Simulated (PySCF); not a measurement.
# How the numerical set-up moves the result for AtCl

Aim: see how much the energy and properties of AtCl depend on the numerical set-up.

Computed with PySCF 2.14.0. Level: method and basis as typed in the scripts.

1 further run of the same task is left out (for a known fault of the program).

## (1) The starting structure

AtCl: 2 atoms, charge 0, spin multiplicity 1.

Bond lengths: At1–Cl2 2.754 Å.

## (2) The run that the others are compared with

input.py

```python
from pyscf import gto, scf

mol = gto.M(
    atom='At 0 0 0; Cl 0 0 2.754',
    basis='x2c-svpall',
    charge=0,
    spin=0,
    verbose=4,
)
mf = scf.UHF(mol)
mf = mf.sfx2c1e()
mf.kernel()
mf.analyze()
print('orbital energies (hartree):', [e[max(0, n-3):n+3].round(4) for e, n in zip(mf.mo_energy, mol.nelec)])
```

Started as:

```console
$ OMP_NUM_THREADS=1 python input.py
```

## (3) Cartesian functions on

Edit 1 changes Cartesian functions: off → on.

input.py: that of step 2 with these lines changed.

```diff
@@ -7,2 +7,3 @@
     spin=0,
+    cart=True,
     verbose=4,
```

## (4) Density fitting auto

Edit 2 changes density fitting: none → auto.

input.py: that of step 2 with these lines changed.

```diff
@@ -11,2 +11,3 @@
 mf = mf.sfx2c1e()
+mf = mf.density_fit()
 mf.kernel()
```

## (5) Def2-svp (core potential on, X2C off)

Edit 3 changes basis set: x2c-svpall → def2-svp; core potential: off → on; spin-free X2C: on → off. The core potential changes with it: totals don't compare.

input.py

```python
from pyscf import gto, scf

mol = gto.M(
    atom='At 0 0 0; Cl 0 0 2.754',
    basis='def2-svp',
    ecp={'At': 'def2-svp'},
    charge=0,
    spin=0,
    verbose=4,
)
mf = scf.UHF(mol)
mf.kernel()
mf.mulliken_pop()
mf.dip_moment()
print('orbital energies (hartree):', [e[max(0, n-3):n+3].round(4) for e, n in zip(mf.mo_energy, mol.nelec)])
```

## (6) Density fitting weigend

Edit 4 changes density fitting: none → weigend.

input.py: that of step 2 with these lines changed.

```diff
@@ -11,2 +11,3 @@
 mf = mf.sfx2c1e()
+mf = mf.density_fit(auxbasis='weigend')
 mf.kernel()
```

## (7) Spin-free X2C off

Edit 5 changes spin-free X2C: on → off.

input.py: that of step 2 with these lines changed.

```diff
@@ -10,3 +10,2 @@
 mf = scf.UHF(mol)
-mf = mf.sfx2c1e()
 mf.kernel()
```

What does the calculation give? Wanted: for each run, E(SCF); from base; gap; SCF dipole.

**Answer**, as computed:

```csv
run,E(SCF) (hartree),from base (eV),cycles,gap (eV),SCF dipole (D),functions
base,-23332.145150,0,13,8.90,3.27,80
Cartesian functions on,-23332.236360,-2.4820,13,8.89,3.27,91
density fitting auto,-23332.144135,+0.0276,13,8.90,3.26,80
"def2-svp (core potential on, X2C off)",-720.677509,not comparable,13,8.79,3.17,44
density fitting weigend (poor choice),-24074.501341,not comparable,13,8.94,2.98,80
spin-free X2C off (poor choice),-18432.586177,not comparable,11,11.94,7.48,80
```

What this shows: The largest comparable shift of the SCF energy, -2.482 eV, comes with the run “Cartesian functions on”. Rows marked «poor choice» come from settings spoiled on purpose.

Timing: 6 timed runs behind this (inputs of 2 atoms) took 0.67 to 5.1 s of wall time each (median 4.4 s), on one thread of Arm Neoverse V2. The hosts were shared with other jobs, which can slow a run.
